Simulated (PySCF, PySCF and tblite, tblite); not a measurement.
# C9H14Al−: conformers and averaged spectra

Which conformers does C9H14Al− (`C#C[C@H]([AlH3-])C(=C)C1CCC1`) populate, and what do their averaged NMR parameters look like?

Computed with tblite 0.8.0 (tight binding) and PySCF 2.14.0 (DFT, with response routines of our own); each step states its level. Atoms count from 0 throughout.

## 1. The starting structure

24 atoms, charge -1, multiplicity 1; geometry from: UFF geometry.

Bonds of the start (Å): Al3–H12 1.61, Al3–H13 1.60, Al3–H14 1.59, C0–C1 1.20, C0–H10 1.06, C1–C2 1.47, C2–Al3 1.99, C2–C4 1.51, C2–H11 1.12, C4–C5 1.35, C4–C6 1.53, C5–H15 1.08, C5–H16 1.08, C6–C7 1.53, C6–C9 1.54, C6–H17 1.10, C7–C8 1.52, C7–H18 1.11, C7–H19 1.12, C8–C9 1.53, C8–H20 1.11, C8–H21 1.11, C9–H22 1.10, C9–H23 1.11.

## 2. GFN2-xTB relaxation, conformer 1

What the job is given:

```
{"job": {"xc": "GFN2-xTB", "basis": "xTB", "kind": "relax"}, "charge": -1, "multiplicity": 1}
C     -1.757300     2.611600     0.970500
C     -1.737200     1.521300     0.463500
C     -1.684400     0.177500    -0.132500
Al    -1.789800    -1.267700     1.233200
C     -0.503000     0.011000    -1.060000
C     -0.717800    -0.525300    -2.285400
C      0.924400     0.462400    -0.735400
C      1.939600    -0.686900    -0.733200
C      2.317100    -0.379400     0.702100
C      1.286700     0.749400     0.733200
H     -1.797300     3.575700     1.407200
H     -2.646900     0.070600    -0.701700
H     -1.768200    -0.630500     2.713200
H     -3.134100    -2.105900     1.040700
H     -0.536500    -2.238400     1.073800
H      0.100500    -0.641400    -2.977700
H     -1.697900    -0.854400    -2.588500
H      1.250900     1.281100    -1.400200
H      2.772100    -0.514800    -1.440000
H      1.478700    -1.699200    -0.824700
H      3.353800    -0.001600     0.800700
H      2.055800    -1.200000     1.401400
H      0.514500     0.565500     1.498100
H      1.764400     1.739200     0.849500
```

On the command line:

```sh
$ OMP_NUM_THREADS=1 python ens_run.py task.json out
```

One launch serves the whole session.

The log of the run:

```text
step      E/eV     max force
  0    -750.87683    2.087
  1    -751.02076    1.630
  2    -751.06768    3.534
  3    -751.13406    1.031
  4    -751.15997    0.487
  5    -751.17647    0.269
  6    -751.19624    0.322
  7    -751.20245    0.249
  8    -751.20945    0.189
  9    -751.21304    0.149
 10    -751.21679    0.134
 11    -751.22043    0.189
 12    -751.22507    0.258
 13    -751.22975    0.261
 14    -751.23373    0.192
 15    -751.23652    0.112
 16    -751.23851    0.099
 17    -751.24020    0.113
 18    -751.24197    0.098
 19    -751.24382    0.105
 20    -751.24560    0.101
 21    -751.24722    0.082
 22    -751.24875    0.088
 23    -751.25027    0.083
 24    -751.25174    0.090
 25    -751.25307    0.096
 26    -751.25444    0.097
 27    -751.25613    0.116
 28    -751.25822    0.118
 29    -751.26036    0.102
 30    -751.26210    0.101
 31    -751.26352    0.094
 32    -751.26512    0.091
 33    -751.26750    0.125
 34    -751.27074    0.146
 35    -751.27414    0.120
 36    -751.27699    0.126
 37    -751.27963    0.122
 38    -751.28227    0.130
 39    -751.28481    0.114
 40    -751.28701    0.084
 41    -751.28870    0.105
 42    -751.29015    0.100
 43    -751.29141    0.072
 44    -751.29251    0.068
 45    -751.29323    0.064
 46    -751.29413    0.074
 47    -751.29493    0.060
 48    -751.29564    0.060
 49    -751.29620    0.042
 50    -751.29675    0.043
 51    -751.29736    0.053
 52    -751.29800    0.073
 53    -751.29857    0.064
 54    -751.29908    0.053
 55    -751.29958    0.060
 56    -751.30019    0.062
 57    -751.30097    0.087
 58    -751.30197    0.083
 59    -751.30310    0.075
 60    -751.30418    0.066
 61    -751.30516    0.070
 62    -751.30617    0.083
 63    -751.30738    0.089
 64    -751.30902    0.089
 65    -751.31097    0.084
 66    -751.31176    0.174
 67    -751.31230    0.300
 68    -751.31327    0.066
 69    -751.31408    0.096
 70    -751.31461    0.103
 71    -751.31507    0.069
 72    -751.31548    0.051
 73    -751.31588    0.068
 74    -751.31627    0.078
 75    -751.31667    0.050
 76    -751.31700    0.034
 77    -751.31700    0.034
 78    -751.31713    0.032
 79    -751.31734    0.137
 80    -751.31744    0.113
 81    -751.31758    0.042
 82    -751.31770    0.025
 83    -751.31786    0.055
 84    -751.31800    0.055
 85    -751.31816    0.032
 86    -751.31830    0.030
 87    -751.31847    0.041
 88    -751.31866    0.050
 89    -751.31889    0.042
 90    -751.31910    0.032
 91    -751.31926    0.025
 92    -751.31938    0.025
 93    -751.31949    0.025
 94    -751.31960    0.024
 95    -751.31969    0.023
 96    -751.31978    0.022
 97    -751.31986    0.019
 98    -751.31994    0.018
 99    -751.32001    0.020
100    -751.32008    0.022
101    -751.32016    0.025
102    -751.32027    0.028
103    -751.32039    0.026
104    -751.32050    0.024
105    -751.32061    0.025
106    -751.32073    0.029
107    -751.32087    0.028
108    -751.32101    0.028
109    -751.32115    0.030
110    -751.32129    0.030
111    -751.32144    0.026
112    -751.32161    0.027
113    -751.32179    0.027
114    -751.32194    0.024
115    -751.32205    0.019
116    -751.32212    0.014
117    -751.32218    0.015
118    -751.32223    0.019
119    -751.32230    0.017
120    -751.32236    0.017
121    -751.32241    0.016
122    -751.32245    0.014
123    -751.32249    0.015
124    -751.32254    0.016
125    -751.32258    0.018
126    -751.32262    0.016
127    -751.32266    0.017
128    -751.32271    0.020
129    -751.32277    0.023
130    -751.32283    0.017
131    -751.32288    0.012
132    -751.32292    0.014
133    -751.32297    0.020
134    -751.32303    0.023
135    -751.32309    0.018
136    -751.32314    0.013
137    -751.32318    0.012
138    -751.32322    0.018
139    -751.32327    0.021
140    -751.32333    0.019
141    -751.32341    0.024
142    -751.32349    0.022
143    -751.32358    0.044
144    -751.32363    0.072
145    -751.32371    0.020
146    -751.32378    0.024
147    -751.32385    0.021
148    -751.32391    0.018
149    -751.32396    0.016
150    -751.32401    0.017
151    -751.32406    0.016
152    -751.32411    0.014
153    -751.32416    0.014
154    -751.32419    0.014
155    -751.32422    0.012
156    -751.32424    0.009
157    -751.32425    0.007
158    -751.32426    0.007
159    -751.32427    0.007
160    -751.32428    0.009
161    -751.32430    0.007
162    -751.32431    0.007
163    -751.32432    0.009
164    -751.32434    0.010
165    -751.32435    0.013
166    -751.32437    0.013
167    -751.32439    0.009
168    -751.32441    0.008
169    -751.32442    0.008
170    -751.32443    0.009
171    -751.32445    0.010
172    -751.32448    0.013
173    -751.32449    0.010
174    -751.32451    0.008
175    -751.32452    0.007
176    -751.32453    0.008
177    -751.32454    0.008
178    -751.32455    0.008
179    -751.32457    0.009
180    -751.32459    0.009
181    -751.32460    0.008
182    -751.32461    0.007
183    -751.32462    0.006
184    -751.32462    0.005
185    -751.32463    0.004
```

Run time: 3.1 s. Hardware: 1 thread of Arm Neoverse N1, shared host.

Gain 0.448 eV; displacement 0.43 Å root mean square.

## 3. GFN2-xTB relaxation, conformer 2

What the job is given:

```
{"job": {"xc": "GFN2-xTB", "basis": "xTB", "kind": "relax"}, "charge": -1, "multiplicity": 1}
C     -1.615000     2.766900     1.178700
C     -1.681100     1.802500     0.457800
C     -1.728200     0.612400    -0.397400
Al    -2.686100    -0.868400     0.534700
C     -0.347600     0.194100    -0.825100
C     -0.077700     0.075000    -2.148800
C      0.710400    -0.106500     0.225600
C      2.055100     0.603100     0.032500
C      2.739400    -0.757700    -0.125000
C      1.396600    -1.465300     0.082300
H     -1.579900     3.620500     1.803100
H     -2.375200     0.871100    -1.274500
H     -2.158600    -0.971300     2.055800
H     -4.252000    -0.591200     0.541500
H     -2.387800    -2.240700    -0.211500
H      0.905800    -0.230900    -2.480200
H     -0.826100     0.285000    -2.895800
H      0.331000     0.027500     1.266700
H      2.381800     1.139400     0.948600
H      2.118000     1.220100    -0.886200
H      3.455600    -0.956100     0.695700
H      3.145800    -0.906100    -1.145800
H      1.091800    -2.041300    -0.801000
H      1.372500    -2.062500     1.018700
```

The log of the run:

```text
step      E/eV     max force
  0    -750.90353    1.692
  1    -751.04479    0.932
  2    -751.11148    2.032
  3    -751.12792    2.370
  4    -751.17207    0.488
  5    -751.18865    0.355
  6    -751.20930    0.572
  7    -751.21668    0.268
  8    -751.22113    0.149
  9    -751.22389    0.199
 10    -751.22616    0.168
 11    -751.22829    0.096
 12    -751.23058    0.109
 13    -751.23280    0.164
 14    -751.23464    0.129
 15    -751.23599    0.074
 16    -751.23698    0.066
 17    -751.23776    0.081
 18    -751.23843    0.065
 19    -751.23909    0.047
 20    -751.23974    0.057
 21    -751.24040    0.062
 22    -751.24104    0.067
 23    -751.24167    0.062
 24    -751.24230    0.050
 25    -751.24295    0.061
 26    -751.24365    0.054
 27    -751.24440    0.067
 28    -751.24515    0.059
 29    -751.24578    0.056
 30    -751.24628    0.052
 31    -751.24676    0.052
 32    -751.24733    0.055
 33    -751.24804    0.062
 34    -751.24885    0.064
 35    -751.24970    0.060
 36    -751.25055    0.072
 37    -751.25137    0.068
 38    -751.25209    0.060
 39    -751.25263    0.046
 40    -751.25300    0.039
 41    -751.25300    0.039
 42    -751.25316    0.039
 43    -751.25331    0.236
 44    -751.25365    0.064
 45    -751.25377    0.043
 46    -751.25405    0.022
 47    -751.25422    0.035
 48    -751.25434    0.031
 49    -751.25445    0.025
 50    -751.25455    0.026
 51    -751.25464    0.022
 52    -751.25473    0.027
 53    -751.25484    0.030
 54    -751.25493    0.025
 55    -751.25500    0.017
 56    -751.25506    0.017
 57    -751.25511    0.016
 58    -751.25516    0.018
 59    -751.25520    0.013
 60    -751.25524    0.015
 61    -751.25527    0.013
 62    -751.25531    0.016
 63    -751.25535    0.020
 64    -751.25541    0.019
 65    -751.25547    0.020
 66    -751.25554    0.019
 67    -751.25561    0.021
 68    -751.25568    0.023
 69    -751.25574    0.017
 70    -751.25581    0.017
 71    -751.25587    0.017
 72    -751.25593    0.024
 73    -751.25599    0.024
 74    -751.25606    0.020
 75    -751.25617    0.021
 76    -751.25630    0.025
 77    -751.25646    0.035
 78    -751.25661    0.034
 79    -751.25675    0.027
 80    -751.25691    0.028
 81    -751.25707    0.024
 82    -751.25723    0.029
 83    -751.25738    0.024
 84    -751.25751    0.023
 85    -751.25762    0.020
 86    -751.25772    0.024
 87    -751.25782    0.019
 88    -751.25791    0.019
 89    -751.25801    0.021
 90    -751.25813    0.024
 91    -751.25826    0.025
 92    -751.25838    0.020
 93    -751.25849    0.022
 94    -751.25858    0.021
 95    -751.25868    0.026
 96    -751.25880    0.023
 97    -751.25893    0.023
 98    -751.25903    0.024
 99    -751.25913    0.032
100    -751.25922    0.018
101    -751.25934    0.014
102    -751.25937    0.014
103    -751.25946    0.017
104    -751.25954    0.021
105    -751.25966    0.025
106    -751.25978    0.025
107    -751.25990    0.078
108    -751.26005    0.079
109    -751.26023    0.044
110    -751.26060    0.033
111    -751.26072    0.038
112    -751.26095    0.034
113    -751.26114    0.047
114    -751.26138    0.035
115    -751.26171    0.036
116    -751.26202    0.047
117    -751.26238    0.033
118    -751.26264    0.026
119    -751.26278    0.025
120    -751.26292    0.026
121    -751.26305    0.027
122    -751.26319    0.026
123    -751.26330    0.024
124    -751.26341    0.026
125    -751.26348    0.021
126    -751.26352    0.015
127    -751.26355    0.013
128    -751.26358    0.012
129    -751.26360    0.011
130    -751.26362    0.007
131    -751.26363    0.007
132    -751.26365    0.008
133    -751.26366    0.010
134    -751.26369    0.012
135    -751.26373    0.014
136    -751.26377    0.013
137    -751.26381    0.012
138    -751.26384    0.013
139    -751.26387    0.012
140    -751.26391    0.014
141    -751.26396    0.015
142    -751.26402    0.016
143    -751.26410    0.019
144    -751.26418    0.020
145    -751.26424    0.016
146    -751.26429    0.013
147    -751.26433    0.014
148    -751.26439    0.018
149    -751.26448    0.023
150    -751.26457    0.020
151    -751.26465    0.017
152    -751.26471    0.015
153    -751.26478    0.017
154    -751.26486    0.019
155    -751.26493    0.021
156    -751.26501    0.018
157    -751.26508    0.021
158    -751.26514    0.020
159    -751.26520    0.016
160    -751.26525    0.016
161    -751.26529    0.013
162    -751.26533    0.012
163    -751.26536    0.011
164    -751.26539    0.009
165    -751.26541    0.009
166    -751.26542    0.008
167    -751.26543    0.006
168    -751.26544    0.006
169    -751.26545    0.006
170    -751.26545    0.011
171    -751.26546    0.025
172    -751.26546    0.005
173    -751.26547    0.013
174    -751.26548    0.017
175    -751.26549    0.013
176    -751.26550    0.008
177    -751.26551    0.007
178    -751.26551    0.008
179    -751.26552    0.006
180    -751.26553    0.007
181    -751.26553    0.006
182    -751.26554    0.006
183    -751.26555    0.005
184    -751.26555    0.004
185    -751.26556    0.005
186    -751.26556    0.004
187    -751.26556    0.003
```

It took 3.2 s on 1 thread of Arm Neoverse N1, shared host.

Gain 0.362 eV; displacement 0.31 Å root mean square.

## 4. GFN2-xTB relaxation, conformer 3

What the job is given:

```
{"job": {"xc": "GFN2-xTB", "basis": "xTB", "kind": "relax"}, "charge": -1, "multiplicity": 1}
C      3.319000     0.952900     1.092000
C      2.295200     0.452300     0.705700
C      1.055500    -0.126700     0.287900
Al     1.742200    -1.983300    -0.474100
C      0.278200     0.708600    -0.641500
C      0.837500     1.520400    -1.543300
C     -1.220200     0.618700    -0.555300
C     -1.844700     1.050700     0.794100
C     -2.501500    -0.329200     0.937800
C     -1.832900    -0.784600    -0.367200
H      4.244100     1.349300     1.393100
H      0.470900    -0.373700     1.186200
H      1.853600    -2.906100     0.861000
H      0.658100    -2.578800    -1.523800
H      3.165600    -1.770700    -1.193800
H      0.248000     2.090600    -2.246600
H      1.907500     1.610000    -1.624200
H     -1.661700     1.157700    -1.399400
H     -2.541200     1.887700     0.726700
H     -1.106400     1.277400     1.561800
H     -3.592100    -0.307600     0.900200
H     -2.197700    -0.886900     1.823200
H     -1.079600    -1.561600    -0.244900
H     -2.523000    -1.085300    -1.155300
```

The log of the run:

```text
step      E/eV     max force
  0    -751.25491    0.126
  1    -751.25552    0.109
  2    -751.25691    0.287
  3    -751.25667    0.384
  4    -751.25737    0.050
  5    -751.25742    0.042
  6    -751.25751    0.024
  7    -751.25755    0.012
  8    -751.25756    0.010
  9    -751.25757    0.012
 10    -751.25759    0.014
 11    -751.25760    0.013
 12    -751.25762    0.017
 13    -751.25765    0.018
 14    -751.25769    0.021
 15    -751.25773    0.023
 16    -751.25778    0.019
 17    -751.25783    0.019
 18    -751.25790    0.027
 19    -751.25798    0.032
 20    -751.25808    0.032
 21    -751.25823    0.036
 22    -751.25844    0.047
 23    -751.25870    0.045
 24    -751.25898    0.047
 25    -751.25924    0.035
 26    -751.25952    0.036
 27    -751.25987    0.053
 28    -751.26033    0.063
 29    -751.26083    0.052
 30    -751.26131    0.055
 31    -751.26185    0.066
 32    -751.26251    0.103
 33    -751.26164    0.156
 34    -751.26407    0.100
 35    -751.26517    0.084
 36    -751.26984    0.114
 37    -751.27210    0.143
 38    -751.27517    0.119
 39    -751.27768    0.126
 40    -751.27732    0.168
 41    -751.28097    0.124
 42    -751.28231    0.111
 43    -751.28546    0.086
 44    -751.28759    0.089
 45    -751.29027    0.108
 46    -751.29212    0.086
 47    -751.29347    0.075
 48    -751.29436    0.063
 49    -751.29506    0.058
 50    -751.29557    0.053
 51    -751.29600    0.043
 52    -751.29646    0.037
 53    -751.29697    0.040
 54    -751.29738    0.041
 55    -751.29771    0.034
 56    -751.29800    0.034
 57    -751.29828    0.032
 58    -751.29854    0.030
 59    -751.29878    0.033
 60    -751.29901    0.029
 61    -751.29923    0.032
 62    -751.29939    0.033
 63    -751.29951    0.025
 64    -751.29962    0.019
 65    -751.29975    0.020
 66    -751.29987    0.021
 67    -751.29996    0.017
 68    -751.30002    0.045
 69    -751.30007    0.081
 70    -751.30016    0.020
 71    -751.30027    0.036
 72    -751.30033    0.037
 73    -751.30039    0.016
 74    -751.30044    0.019
 75    -751.30049    0.028
 76    -751.30055    0.028
 77    -751.30061    0.014
 78    -751.30066    0.014
 79    -751.30070    0.014
 80    -751.30074    0.014
 81    -751.30079    0.015
 82    -751.30085    0.017
 83    -751.30091    0.015
 84    -751.30096    0.017
 85    -751.30102    0.016
 86    -751.30110    0.021
 87    -751.30120    0.024
 88    -751.30130    0.021
 89    -751.30140    0.022
 90    -751.30150    0.021
 91    -751.30162    0.029
 92    -751.30178    0.034
 93    -751.30193    0.025
 94    -751.30207    0.023
 95    -751.30219    0.024
 96    -751.30231    0.021
 97    -751.30243    0.023
 98    -751.30252    0.025
 99    -751.30258    0.018
100    -751.30264    0.015
101    -751.30270    0.016
102    -751.30276    0.017
103    -751.30283    0.016
104    -751.30289    0.016
105    -751.30295    0.016
106    -751.30300    0.016
107    -751.30304    0.013
108    -751.30307    0.011
109    -751.30309    0.009
110    -751.30311    0.009
111    -751.30313    0.009
112    -751.30315    0.010
113    -751.30317    0.010
114    -751.30319    0.010
115    -751.30321    0.010
116    -751.30324    0.010
117    -751.30326    0.013
118    -751.30329    0.011
119    -751.30332    0.012
120    -751.30336    0.013
121    -751.30340    0.011
122    -751.30343    0.009
123    -751.30345    0.010
124    -751.30347    0.012
125    -751.30350    0.010
126    -751.30352    0.011
127    -751.30354    0.011
128    -751.30355    0.009
129    -751.30357    0.010
130    -751.30359    0.008
131    -751.30360    0.009
132    -751.30361    0.011
133    -751.30362    0.037
134    -751.30364    0.013
135    -751.30366    0.013
136    -751.30368    0.007
137    -751.30368    0.006
138    -751.30369    0.009
139    -751.30370    0.009
140    -751.30371    0.005
141    -751.30371    0.006
142    -751.30372    0.006
143    -751.30372    0.006
144    -751.30373    0.005
145    -751.30373    0.004
```

It took 2.4 s on 1 thread of Arm Neoverse N1, shared host.

Relaxing gained 0.049 eV and moved the atoms by 0.36 Å on average (rms).

[end of part 1 of 4]
